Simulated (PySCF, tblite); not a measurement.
# C5H7AsBN: geometry, infrared bands and NMR shifts

Aim: predict the infrared bands and NMR shifts of C5H7AsBN (`CCC#CB([AsH2])C#N`).

Computed with tblite 0.8.0 and PySCF 2.14.0, with density-fitted response routines of our own, on a single molecule in the gas phase. Atoms count from 0, in the outputs and in this text.

### Step 1. The starting structure

15 atoms, charge 0, multiplicity 1; geometry from: force field or distance geometry start.

Bonds of the start (Å): C0–C1 1.51, C1–C2 1.50, C2–C3 1.20, C3–B4 1.54, B4–As5 2.00, B4–C6 1.55, C6–N7 1.16, C0–H8 1.11, C0–H9 1.13, C0–H10 1.10, C1–H11 1.09, C1–H12 1.10, As5–H13 1.57, As5–H14 1.56.

### Step 2. Geometry optimisation with GFN2-xTB

What the job is given:

```
{"job": {"kind": "relax", "xc": "GFN2-xTB", "basis": "xTB"}, "charge": 0, "multiplicity": 1}
C     -2.855300    -0.430600     0.377800
C     -2.136900     0.556500    -0.509500
C     -0.657100     0.355200    -0.380800
C      0.528700     0.197900    -0.308100
B      2.050200    -0.014200    -0.208200
As     2.994900     0.367600     1.509400
C      2.841000    -0.622800    -1.398700
N      3.425900    -1.079200    -2.292100
H     -3.439600    -1.177700    -0.197500
H     -3.614300     0.088500     1.036900
H     -2.087200    -0.965800     0.962000
H     -2.476300     0.399400    -1.536700
H     -2.407300     1.565600    -0.163400
H      3.977800     1.587500     1.447100
H      3.851000    -0.819900     2.060600
```

Run with:

```bash
OMP_NUM_THREADS=1 python probes_run.py task.json out
```

The driver reads the jobs from task.json and runs them one after another.

**Question.** This job is followed by: GFN2-xTB harmonic vibrations, gas phase; GIAO PBE0/pcSseg-1 NMR shielding, non-relativistic, gas phase. What will the session give for the following? strongest single infrared mode (GFN2-xTB); zero-point energy (GFN2-xTB); 13C shifts against TMS (PBE0/pcSseg-1); 1H shifts against TMS (PBE0/pcSseg-1, means over atoms taken as alike); 11B shifts against BF3·OEt2 (PBE0/pcSseg-1); 75As shifts against AsH3 (PBE0/pcSseg-1); 15N shifts against NH3 (PBE0/pcSseg-1).

As calculated:

| quantity | value |
| --- | --- |
| strongest single infrared mode (GFN2-xTB) | 1915 cm⁻¹, 681 km/mol |
| zero-point energy (GFN2-xTB) | 63.4 kcal/mol |
| 13C shifts against TMS (PBE0/pcSseg-1) | 170.1, 130.0, 99.4, 19.5, 15.2 ppm |
| 1H shifts against TMS (PBE0/pcSseg-1, means over atoms taken as alike) | 3.46, 2.91, 1.39 ppm |
| 11B shifts against BF3·OEt2 (PBE0/pcSseg-1) | 65.9 ppm |
| 75As shifts against AsH3 (PBE0/pcSseg-1) | 284 ppm |
| 15N shifts against NH3 (PBE0/pcSseg-1) | 399.9 ppm |

Over 149 steps the energy fell by 1.368 eV; of the close pairs, As5–H13 changed most, 1.568 to 1.504 Å. The lowest mode is slightly imaginary (15i cm⁻¹), a soft motion within the noise of the Hessian, so the minimum is not strictly shown. The strongest single mode, at 1915 cm⁻¹, moves mainly H14. GFN2-xTB is a fitted tight-binding method: band positions and strengths are rough. Its intensities can rank the bands wrongly. At PBE0/pcSseg-1: The widest tensor belongs to As5: span 571 ppm, with a paramagnetic part of -1173 ppm. Spin-orbit coupling is left out, which matters for shieldings and couplings at and beside the heavy atoms.

Wall time with 15 atoms in the input: PBE0/pcSseg-1 NMR shielding in PySCF, 64 s, on one thread of Arm Neoverse N1. The hosts were shared with other jobs.
